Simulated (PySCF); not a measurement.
**CH8NPSSi: core binding energies at several levels of theory**

Aim: compute the core binding energies of CH8NPSSi (`CS[Si@@H](N)P`) at several levels, and see how far they spread and what each costs.

Computed with PySCF 2.14.0, with density-fitted response routines of our own, on a single molecule in the gas phase. Atoms are numbered from 0 throughout.

## (1) Starting geometry

13 atoms, charge 0, multiplicity 1; geometry from: GFN2-xTB. The atoms were then displaced at random by about 0.01 Å, so the start is not that level's minimum.

Bonds of the start (Å): C0–S1 1.82, S1–Si2 2.14, Si2–N3 1.71, Si2–P4 2.25, C0–H5 1.09, C0–H6 1.10, C0–H7 1.06, Si2–H8 1.46, N3–H9 1.00, N3–H10 1.02, P4–H11 1.40, P4–H12 1.36.

## (2) Optimising the geometry at PBE0-D3(BJ)/def2-SVP

The job: settings as JSON, then the geometry in Å.

```
{"job": {"xc": "PBE0", "basis": "def2-SVP", "d3": "d3bj", "grid": 1, "shake": 0.01, "kind": "geom"}, "charge": 0, "multiplicity": 1}
C     -1.786850    -1.086810    -0.498540
S     -0.816310    -0.174080    -1.738090
Si     0.738910     0.571660    -0.473920
N      0.102840     1.825190     0.491230
P      1.379120    -0.954670     1.053030
H     -2.584870    -1.590400    -1.046690
H     -2.242190    -0.351270     0.185860
H     -1.157940    -1.757810     0.029460
H      1.786380     0.958340    -1.417950
H      0.538000     2.144450     1.334030
H     -0.448980     2.569220     0.062760
H      2.612750    -0.347080     1.291400
H      1.884960    -1.823620     0.133360
```

Started as:

```bash
OMP_NUM_THREADS=1 python probes_run.py task.json out
```

One launch serves the whole session: the jobs run in the order shown.

The program printed:

```text
step   0  E = -1125.87164981  max force = 0.030781
step   1  E = -1125.87792788  max force = 0.005964
step   2  E = -1125.87876571  max force = 0.000906
step   3  E = -1125.87903707  max force = 0.001506
step   4  E = -1125.87919399  max force = 0.001360
step   5  E = -1125.87930050  max force = 0.000726
step   6  E = -1125.87941486  max force = 0.001656
step   7  E = -1125.87948141  max force = 0.001915
step   8  E = -1125.87950929  max force = 0.000786
step   9  E = -1125.87951541  max force = 0.000347
optimisation converged
```

Wall time 59 s (1 thread of Arm Neoverse V1, shared host); peak memory 0.52 GiB.

Step by step:

| step | energy from step 0 (eV) | largest force component (eV/Å) |
| --- | --- | --- |
| 0 | 0.0000 | 1.5828 |
| 1 | -0.1708 | 0.3067 |
| 2 | -0.1936 | 0.0466 |
| 3 | -0.2010 | 0.0774 |
| 4 | -0.2053 | 0.0699 |
| 5 | -0.2082 | 0.0373 |
| 6 | -0.2113 | 0.0852 |
| 7 | -0.2131 | 0.0985 |
| 8 | -0.2139 | 0.0404 |
| 9 | -0.2140 | 0.0178 |

Distances of close pairs at the start and the end, largest changes first:

| bond | before (Å) | after (Å) | change (Å) |
| --- | --- | --- | --- |
| P4–H12 | 1.363 | 1.427 | +0.065 |
| C0–H7 | 1.060 | 1.099 | +0.038 |
| P4–H11 | 1.396 | 1.431 | +0.036 |
| Si2–H8 | 1.462 | 1.496 | +0.034 |
| Si2–N3 | 1.705 | 1.727 | +0.022 |
| Si2–P4 | 2.252 | 2.265 | +0.013 |
| N3–H9 | 1.001 | 1.013 | +0.012 |
| N3–H10 | 1.021 | 1.014 | -0.007 |

The end geometry stands in the next job.

| at the end point | value |
| --- | --- |
| point group (found at 0.08 Å tolerance) | C1 |
| rotational constants (GHz, main isotopes) | 2.985, 1.612, 1.363 |
| dipole moment (D) | 2.26 |

## (3) X-ray photoelectron lines: SCAN, X2C

The job: settings as JSON, then the geometry in Å.

```
{"job": {"kind": "xps"}, "charge": 0, "multiplicity": 1}
C     -1.898084    -0.977732    -0.455391
S     -0.704596    -0.491382    -1.746265
Si     0.752149     0.469170    -0.510980
N      0.018835     1.709780     0.440198
P      1.573417    -1.015088     0.990474
H     -2.855709    -1.177375    -0.953888
H     -2.026694    -0.159727     0.267208
H     -1.565652    -1.885215     0.067327
H      1.775375     0.930169    -1.500213
H      0.311050     1.887918     1.393561
H     -0.378728     2.534668     0.004888
H      2.645404    -0.164013     1.409262
H      2.364959    -1.675041     0.002779
```

Method: delta-SCF UKS SCAN, pcX-2 on the ionised atom, pcseg-1 elsewhere, spin-free X2C.

The program printed:

```text
ground state, core basis on atom 0 (C), 153 functions
  cycle   1  E = -1128.93918263  |g| = 5.28e-01
  cycle   2  E = -1128.85572568  |g| = 7.79e-01
  cycle   3  E = -1129.00671122  |g| = 8.83e-02
  cycle   4  E = -1129.00897069  |g| = 2.92e-02
  cycle   5  E = -1129.00919711  |g| = 1.19e-02
  cycle   6  E = -1129.00923791  |g| = 2.57e-03
  cycle   7  E = -1129.00924302  |g| = 1.13e-03
  cycle   8  E = -1129.00924252  |g| = 2.69e-04
  E(ground) = -1129.08343509 Eh
hole in C 1s of atom 0
  cycle   1  E = -1117.73621322  |g| = 1.50e+00
  cycle   2  E = -1115.66462352  |g| = 2.28e+00
  cycle   3  E = -1118.00898948  |g| = 6.49e-01
  cycle   4  E = -1118.24018366  |g| = 3.39e-01
  cycle   5  E = -1118.30355918  |g| = 1.23e-01
  cycle   6  E = -1118.30980557  |g| = 4.72e-02
  cycle   7  E = -1118.31089491  |g| = 1.23e-02
  cycle   8  E = -1118.31098235  |g| = 4.46e-03
  cycle   9  E = -1118.31100119  |g| = 1.88e-03
  cycle  10  E = -1118.31100659  |g| = 8.73e-04
  cycle  11  E = -1118.31100739  |g| = 4.72e-04
  E(ion) = -1118.38617896 Eh   <S^2> = 0.7758   hole on atom = 1.000   binding energy = 291.087 eV
ground state, core basis on atom 1 (S), 164 functions
  cycle   1  E = -1129.15665842  |g| = 4.05e-01
  cycle   2  E = -1129.15637321  |g| = 5.02e-02
  cycle   3  E = -1129.15540296  |g| = 7.68e-02
  cycle   4  E = -1129.15707784  |g| = 5.52e-03
  cycle   5  E = -1129.15707993  |g| = 3.15e-03
  cycle   6  E = -1129.15708042  |g| = 2.75e-04
  E(ground) = -1129.21751836 Eh
hole in S 1s of atom 1
  cycle   1  E = -1036.93341078  |g| = 5.08e+00
  cycle   2  E = -1035.38974004  |g| = 2.58e+00
  cycle   3  E = -1024.61298350  |g| = 2.98e+00
  cycle   4  E = -1038.12426117  |g| = 2.31e-01
  cycle   5  E = -1038.12512885  |g| = 2.37e-01
  cycle   6  E = -1038.15889161  |g| = 7.21e-02
  cycle   7  E = -1038.16128426  |g| = 1.62e-02
  cycle   8  E = -1038.16141498  |g| = 5.79e-03
  cycle   9  E = -1038.16143410  |g| = 1.61e-03
  cycle  10  E = -1038.16143629  |g| = 4.16e-04
  E(ion) = -1038.21342048 Eh   <S^2> = 0.7515   hole on atom = 1.000   binding energy = 2476.348 eV
hole in S 2p of atom 1
  cycle   1  E = -1122.49257751  |g| = 1.53e+00
  cycle   2  E = -1120.69736796  |g| = 1.81e+00
  cycle   3  E = -1122.44514999  |g| = 8.22e-01
  cycle   4  E = -1122.93134812  |g| = 1.41e-01
  cycle   5  E = -1122.93722742  |g| = 1.23e-01
  cycle   6  E = -1122.94517478  |g| = 2.92e-02
  cycle   7  E = -1122.94559241  |g| = 1.27e-02
  cycle   8  E = -1122.94569719  |g| = 2.75e-03
  cycle   9  E = -1122.94570115  |g| = 1.58e-03
  cycle  10  E = -1122.94570222  |g| = 4.95e-04
  E(ion) = -1123.01287539 Eh   <S^2> = 0.7532   hole on atom = 1.001   binding energy = 168.837 eV
  2p3/2 = 168.571 eV   2p1/2 = 169.815 eV
ground state, core basis on atom 2 (Si), 164 functions
  cycle   1  E = -1129.10931010  |g| = 2.89e-01
  cycle   2  E = -1129.10918828  |g| = 5.18e-02
  cycle   3  E = -1129.10878688  |g| = 5.64e-02
  cycle   4  E = -1129.10964176  |g| = 1.12e-02
  cycle   5  E = -1129.10967638  |g| = 1.67e-03
  cycle   6  E = -1129.10968032  |g| = 2.13e-04
  E(ground) = -1129.14245923 Eh
hole in Si 1s of atom 2
  cycle   1  E = -1060.15558091  |g| = 4.35e+00
  cycle   2  E = -1059.43088719  |g| = 2.50e+00
  cycle   3  E = -1060.02548661  |g| = 1.26e+00
  cycle   4  E = -1061.10748011  |g| = 4.24e-01
  cycle   5  E = -1061.22022423  |g| = 1.24e-01
  cycle   6  E = -1061.22448447  |g| = 8.79e-02
  cycle   7  E = -1061.22848417  |g| = 1.72e-02
  cycle   8  E = -1061.22863326  |g| = 6.38e-03
  cycle   9  E = -1061.22865444  |g| = 2.29e-03
  cycle  10  E = -1061.22865840  |g| = 5.58e-04
  cycle  11  E = -1061.22865800  |g| = 3.14e-04
  E(ion) = -1061.27034874 Eh   <S^2> = 0.7525   hole on atom = 1.000   binding energy = 1846.894 eV
hole in Si 2p of atom 2
  cycle   1  E = -1124.81968357  |g| = 1.25e+00
  cycle   2  E = -1124.11160668  |g| = 1.52e+00
  cycle   3  E = -1124.99575080  |g| = 4.79e-01
  cycle   4  E = -1125.14550007  |g| = 1.45e-01
  cycle   5  E = -1125.15662601  |g| = 6.74e-02
  cycle   6  E = -1125.15933638  |g| = 1.93e-02
  cycle   7  E = -1125.15951794  |g| = 6.74e-03
  cycle   8  E = -1125.15954044  |g| = 2.10e-03
  cycle   9  E = -1125.15954295  |g| = 4.84e-04
  E(ion) = -1125.20404931 Eh   <S^2> = 0.7518   hole on atom = 1.003   binding energy = 107.170 eV
  2p3/2 = 106.981 eV   2p1/2 = 107.605 eV
ground state, core basis on atom 3 (N), 153 functions
  cycle   1  E = -1129.02334110  |g| = 7.55e-02
  cycle   2  E = -1129.02324267  |g| = 3.02e-02
  cycle   3  E = -1129.02321279  |g| = 3.29e-02
  cycle   4  E = -1129.02347628  |g| = 3.23e-03
  cycle   5  E = -1129.02347771  |g| = 8.82e-04
  cycle   6  E = -1129.02347628  |g| = 1.29e-04
  E(ground) = -1129.09620769 Eh
hole in N 1s of atom 3
  cycle   1  E = -1113.44341294  |g| = 1.86e+00
  cycle   2  E = -1111.61463181  |g| = 2.40e+00
  cycle   3  E = -1113.89034981  |g| = 6.33e-01
  cycle   4  E = -1114.03206832  |g| = 4.08e-01
  cycle   5  E = -1114.14229933  |g| = 1.14e-01
  cycle   6  E = -1114.14918644  |g| = 3.22e-02
  cycle   7  E = -1114.14987320  |g| = 1.05e-02
  cycle   8  E = -1114.14994750  |g| = 2.99e-03
  cycle   9  E = -1114.14995325  |g| = 1.37e-03
  cycle  10  E = -1114.14995547  |g| = 6.31e-04
  cycle  11  E = -1114.14995532  |g| = 2.06e-04
  E(ion) = -1114.22166653 Eh   <S^2> = 0.7644   hole on atom = 1.000   binding energy = 404.757 eV
ground state, core basis on atom 4 (P), 164 functions
  cycle   1  E = -1129.12176041  |g| = 3.40e-01
  cycle   2  E = -1129.12163193  |g| = 3.72e-02
  cycle   3  E = -1129.12122983  |g| = 5.29e-02
  cycle   4  E = -1129.12211329  |g| = 4.90e-03
  cycle   5  E = -1129.12211665  |g| = 3.15e-03
  cycle   6  E = -1129.12212008  |g| = 2.23e-04
  E(ground) = -1129.16667198 Eh
hole in P 1s of atom 4
  cycle   1  E = -1048.96589038  |g| = 4.72e+00
  cycle   2  E = -1045.27207259  |g| = 2.93e+00
  cycle   3  E = -1034.77384272  |g| = 3.17e+00
  cycle   4  E = -1050.02841437  |g| = 4.05e-01
  cycle   5  E = -1050.04552485  |g| = 3.75e-01
  cycle   6  E = -1050.11665300  |g| = 8.22e-02
  cycle   7  E = -1050.12014336  |g| = 2.71e-02
  cycle   8  E = -1050.12055900  |g| = 9.70e-03
  cycle   9  E = -1050.12061332  |g| = 3.61e-03
  cycle  10  E = -1050.12062081  |g| = 1.35e-03
  cycle  11  E = -1050.12062062  |g| = 5.44e-04
  cycle  12  E = -1050.12062255  |g| = 2.41e-04
  E(ion) = -1050.16611658 Eh   <S^2> = 0.7522   hole on atom = 1.000   binding energy = 2149.715 eV
hole in P 2p of atom 4
  cycle   1  E = -1123.70322500  |g| = 1.38e+00
  cycle   2  E = -1120.66527101  |g| = 2.16e+00
  cycle   3  E = -1123.59148529  |g| = 8.22e-01
  cycle   4  E = -1124.08565556  |g| = 1.48e-01
  cycle   5  E = -1124.09030364  |g| = 1.15e-01
  cycle   6  E = -1124.09673195  |g| = 4.44e-02
  cycle   7  E = -1124.09769874  |g| = 1.59e-02
  cycle   8  E = -1124.09785738  |g| = 5.16e-03
  cycle   9  E = -1124.09787369  |g| = 2.10e-03
  cycle  10  E = -1124.09787708  |g| = 8.59e-04
  cycle  11  E = -1124.09787692  |g| = 5.21e-04
  cycle  12  E = -1124.09787889  |g| = 1.89e-04
  E(ion) = -1124.15335987 Eh   <S^2> = 0.7540   hole on atom = 1.002   binding energy = 136.419 eV
  2p3/2 = 136.186 eV   2p1/2 = 137.077 eV
```

Wall time 51 s (1 thread of Arm Neoverse V1, shared host); peak memory 0.55 GiB.

Binding energies by hole, beside the orbital energy of the ground state; the difference holds orbital relaxation and, for a density functional, its self-interaction error:

| hole | stands for | environment | ΔSCF (eV; 2p as the shell's mean) | −ε (eV) | ⟨S²⟩ |
| --- | --- | --- | --- | --- | --- |
| C1s on C0 | C0 | methyl carbon bonded to S | 291.09 | 274.4 | 0.776 |
| S1s on S1 | S1 | sulfur bonded to C, Si | 2476.35 | 2414.5 | 0.752 |
| S2p on S1 | S1 | sulfur bonded to C, Si | 168.99 | 157.7 | 0.753 |
| Si1s on Si2 | Si2 | silicon bonded to N, P, S, H | 1846.89 | 1794.1 | 0.753 |
| Si2p on Si2 | Si2 | silicon bonded to N, P, S, H | 107.19 | 96.8 | 0.752 |
| N1s on N3 | N3 | nitrogen bonded to Si, 2 H | 404.76 | 385.8 | 0.764 |
| P1s on P4 | P4 | phosphorus bonded to Si, 2 H | 2149.71 | 2092.6 | 0.752 |
| P2p on P4 | P4 | phosphorus bonded to Si, 2 H | 136.48 | 125.6 | 0.754 |

With the spin-orbit splitting: S1 2p3/2 168.57, 2p1/2 169.81 eV; Si2 2p3/2 106.98, 2p1/2 107.61 eV; P4 2p3/2 136.19, 2p1/2 137.08 eV. The table gives each 2p level as the mean over the whole 2p shell (two parts 2p3/2, one part 2p1/2), which differs a little from the single hole in the log.

## (4) Core-electron binding energies: B3LYP, X2C

The job, as its differences from that of step 3:

```diff
@@ -1,2 +1,2 @@
-{"job": {"kind": "xps"}, "charge": 0, "multiplicity": 1}
+{"job": {"kind": "xps", "xc": "B3LYP"}, "charge": 0, "multiplicity": 1}
 C     -1.898084    -0.977732    -0.455391
```

Level: delta-SCF UKS B3LYP, pcX-2 on the ionised atom, pcseg-1 elsewhere, spin-free X2C.

The program printed:

```text
ground state, core basis on atom 0 (C), 153 functions
  cycle   1  E = -1129.04262736  |g| = 4.50e-01
  cycle   2  E = -1129.00219058  |g| = 6.18e-01
  cycle   3  E = -1129.09197587  |g| = 6.51e-02
  cycle   4  E = -1129.09303946  |g| = 2.26e-02
  cycle   5  E = -1129.09318642  |g| = 6.70e-03
  cycle   6  E = -1129.09320249  |g| = 1.28e-03
  cycle   7  E = -1129.09320047  |g| = 4.60e-04
  E(ground) = -1129.09300910 Eh
hole in C 1s of atom 0
  cycle   1  E = -1117.82742190  |g| = 1.51e+00
  cycle   2  E = -1116.83361949  |g| = 1.98e+00
  cycle   3  E = -1118.33002978  |g| = 3.43e-01
  cycle   4  E = -1118.38146121  |g| = 1.50e-01
  cycle   5  E = -1118.39324884  |g| = 5.72e-02
  cycle   6  E = -1118.39469030  |g| = 1.51e-02
  cycle   7  E = -1118.39480205  |g| = 3.27e-03
  cycle   8  E = -1118.39480983  |g| = 1.48e-03
  cycle   9  E = -1118.39481373  |g| = 4.52e-04
  E(ion) = -1118.39461933 Eh   <S^2> = 0.7620   hole on atom = 1.000   binding energy = 291.118 eV
ground state, core basis on atom 1 (S), 164 functions
  cycle   1  E = -1129.22843382  |g| = 2.23e-01
  cycle   2  E = -1129.22854201  |g| = 3.69e-02
  cycle   3  E = -1129.22856595  |g| = 2.27e-02
  cycle   4  E = -1129.22865467  |g| = 4.78e-03
  cycle   5  E = -1129.22866138  |g| = 8.38e-04
  cycle   6  E = -1129.22866198  |g| = 1.31e-04
  E(ground) = -1129.22857045 Eh
hole in S 1s of atom 1
  cycle   1  E = -1037.08780111  |g| = 5.14e+00
  cycle   2  E = -1035.90405443  |g| = 2.56e+00
  cycle   3  E = -1029.23910411  |g| = 2.67e+00
  cycle   4  E = -1038.26559308  |g| = 2.08e-01
  cycle   5  E = -1038.28304270  |g| = 1.87e-01
  cycle   6  E = -1038.30191241  |g| = 4.86e-02
  cycle   7  E = -1038.30298184  |g| = 1.08e-02
  cycle   8  E = -1038.30303388  |g| = 4.53e-03
  cycle   9  E = -1038.30304250  |g| = 9.55e-04
  cycle  10  E = -1038.30304247  |g| = 2.58e-04
  E(ion) = -1038.30291684 Eh   <S^2> = 0.7515   hole on atom = 1.000   binding energy = 2474.213 eV
hole in S 2p of atom 1
  cycle   1  E = -1122.59354108  |g| = 1.53e+00
  cycle   2  E = -1122.22219786  |g| = 1.43e+00
  cycle   3  E = -1122.96000761  |g| = 3.26e-01
  cycle   4  E = -1123.02619012  |g| = 1.22e-01
  cycle   5  E = -1123.03216930  |g| = 6.69e-02
  cycle   6  E = -1123.03419517  |g| = 1.08e-02
  cycle   7  E = -1123.03425276  |g| = 2.62e-03
  cycle   8  E = -1123.03426098  |g| = 5.97e-04
  cycle   9  E = -1123.03425984  |g| = 2.13e-04
  E(ion) = -1123.03417498 Eh   <S^2> = 0.7519   hole on atom = 1.001   binding energy = 168.558 eV
  2p3/2 = 168.249 eV   2p1/2 = 169.478 eV
ground state, core basis on atom 2 (Si), 164 functions
  cycle   1  E = -1129.16490417  |g| = 1.66e-01
  cycle   2  E = -1129.16494448  |g| = 4.32e-02
  cycle   3  E = -1129.16496181  |g| = 3.11e-02
  cycle   4  E = -1129.16518947  |g| = 6.95e-03
  cycle   5  E = -1129.16520342  |g| = 8.82e-04
  cycle   6  E = -1129.16520493  |g| = 1.20e-04
  E(ground) = -1129.16501040 Eh
hole in Si 1s of atom 2
  cycle   1  E = -1060.24941712  |g| = 4.39e+00
  cycle   2  E = -1059.97840745  |g| = 2.32e+00
  cycle   3  E = -1060.59868680  |g| = 1.04e+00
  cycle   4  E = -1061.25713121  |g| = 3.62e-01
  cycle   5  E = -1061.34107374  |g| = 7.21e-02
  cycle   6  E = -1061.34276940  |g| = 4.64e-02
  cycle   7  E = -1061.34388848  |g| = 9.24e-03
  cycle   8  E = -1061.34392562  |g| = 2.83e-03
  cycle   9  E = -1061.34392979  |g| = 5.10e-04
  cycle  10  E = -1061.34393032  |g| = 1.90e-04
  E(ion) = -1061.34379610 Eh   <S^2> = 0.7519   hole on atom = 1.000   binding energy = 1845.509 eV
hole in Si 2p of atom 2
  cycle   1  E = -1124.88307419  |g| = 1.24e+00
  cycle   2  E = -1124.48753878  |g| = 1.33e+00
  cycle   3  E = -1125.14033386  |g| = 3.57e-01
  cycle   4  E = -1125.22248842  |g| = 9.50e-02
  cycle   5  E = -1125.22764870  |g| = 3.47e-02
  cycle   6  E = -1125.22839334  |g| = 7.09e-03
  cycle   7  E = -1125.22841665  |g| = 2.42e-03
  cycle   8  E = -1125.22841901  |g| = 6.85e-04
  cycle   9  E = -1125.22841970  |g| = 2.00e-04
  E(ion) = -1125.22827278 Eh   <S^2> = 0.7520   hole on atom = 1.002   binding energy = 107.124 eV
  2p3/2 = 106.945 eV   2p1/2 = 107.565 eV
ground state, core basis on atom 3 (N), 153 functions
  cycle   1  E = -1129.10622032  |g| = 5.45e-02
  cycle   2  E = -1129.10614264  |g| = 2.61e-02
  cycle   3  E = -1129.10617098  |g| = 2.46e-02
  cycle   4  E = -1129.10631294  |g| = 2.28e-03
  cycle   5  E = -1129.10631474  |g| = 3.00e-04
  E(ground) = -1129.10642412 Eh
hole in N 1s of atom 3
  cycle   1  E = -1113.53668402  |g| = 1.87e+00
  cycle   2  E = -1112.79443740  |g| = 2.09e+00
  cycle   3  E = -1114.15493301  |g| = 3.86e-01
  cycle   4  E = -1114.19723452  |g| = 2.31e-01
  cycle   5  E = -1114.23409997  |g| = 4.21e-02
  cycle   6  E = -1114.23505041  |g| = 8.30e-03
  cycle   7  E = -1114.23509907  |g| = 2.73e-03
  cycle   8  E = -1114.23510433  |g| = 9.38e-04
  cycle   9  E = -1114.23510493  |g| = 4.98e-04
  E(ion) = -1114.23524570 Eh   <S^2> = 0.7585   hole on atom = 1.000   binding energy = 404.665 eV
ground state, core basis on atom 4 (P), 164 functions
  cycle   1  E = -1129.18706254  |g| = 1.92e-01
  cycle   2  E = -1129.18714910  |g| = 3.41e-02
  cycle   3  E = -1129.18714349  |g| = 2.45e-02
  cycle   4  E = -1129.18724552  |g| = 8.52e-03
  cycle   5  E = -1129.18726085  |g| = 9.79e-04
  cycle   6  E = -1129.18726111  |g| = 1.62e-04
  E(ground) = -1129.18733052 Eh
hole in P 1s of atom 4
  cycle   1  E = -1049.10306269  |g| = 4.76e+00
  cycle   2  E = -1047.71858020  |g| = 2.49e+00
  cycle   3  E = -1044.71664681  |g| = 2.30e+00
  cycle   4  E = -1050.21325862  |g| = 2.65e-01
  cycle   5  E = -1050.20773259  |g| = 2.86e-01
  cycle   6  E = -1050.25006752  |g| = 2.70e-02
  cycle   7  E = -1050.25046658  |g| = 8.98e-03
  cycle   8  E = -1050.25050813  |g| = 2.73e-03
  cycle   9  E = -1050.25051193  |g| = 1.13e-03
  cycle  10  E = -1050.25051213  |g| = 3.59e-04
  E(ion) = -1050.25062180 Eh   <S^2> = 0.7518   hole on atom = 1.000   binding energy = 2147.977 eV
hole in P 2p of atom 4
  cycle   1  E = -1123.79454141  |g| = 1.37e+00
  cycle   2  E = -1122.33839632  |g| = 1.61e+00
  cycle   3  E = -1123.85105503  |g| = 6.40e-01
  cycle   4  E = -1124.17072850  |g| = 9.81e-02
  cycle   5  E = -1124.17767391  |g| = 6.68e-02
  cycle   6  E = -1124.17990758  |g| = 2.60e-02
  cycle   7  E = -1124.18020787  |g| = 6.98e-03
  cycle   8  E = -1124.18023242  |g| = 1.80e-03
  cycle   9  E = -1124.18023425  |g| = 7.12e-04
  cycle  10  E = -1124.18023449  |g| = 1.80e-04
  E(ion) = -1124.18033101 Eh   <S^2> = 0.7524   hole on atom = 1.002   binding energy = 136.247 eV
  2p3/2 = 136.013 eV   2p1/2 = 136.898 eV
```

It took 67 s on 1 thread of Arm Neoverse V1, shared host; peak memory 0.74 GiB.

Binding energies by hole, beside the orbital energy of the ground state; the difference holds orbital relaxation and, for a density functional, its self-interaction error:

| hole | stands for | environment | ΔSCF (eV; 2p as the shell's mean) | −ε (eV) | ⟨S²⟩ |
| --- | --- | --- | --- | --- | --- |
| C1s on C0 | C0 | methyl carbon bonded to S | 291.12 | 277.6 | 0.762 |
| S1s on S1 | S1 | sulfur bonded to C, Si | 2474.21 | 2424.7 | 0.752 |
| S2p on S1 | S1 | sulfur bonded to C, Si | 168.66 | 159.9 | 0.752 |
| Si1s on Si2 | Si2 | silicon bonded to N, P, S, H | 1845.51 | 1803.7 | 0.752 |
| Si2p on Si2 | Si2 | silicon bonded to N, P, S, H | 107.15 | 99.4 | 0.752 |
| N1s on N3 | N3 | nitrogen bonded to Si, 2 H | 404.67 | 389.5 | 0.758 |
| P1s on P4 | P4 | phosphorus bonded to Si, 2 H | 2147.98 | 2102.1 | 0.752 |
| P2p on P4 | P4 | phosphorus bonded to Si, 2 H | 136.31 | 127.9 | 0.752 |

With the spin-orbit splitting: S1 2p3/2 168.25, 2p1/2 169.48 eV; Si2 2p3/2 106.94, 2p1/2 107.57 eV; P4 2p3/2 136.01, 2p1/2 136.90 eV. The table gives each 2p level as the mean over the whole 2p shell (two parts 2p3/2, one part 2p1/2), which differs a little from the single hole in the log.

(Part 1 of 4 ends here.)
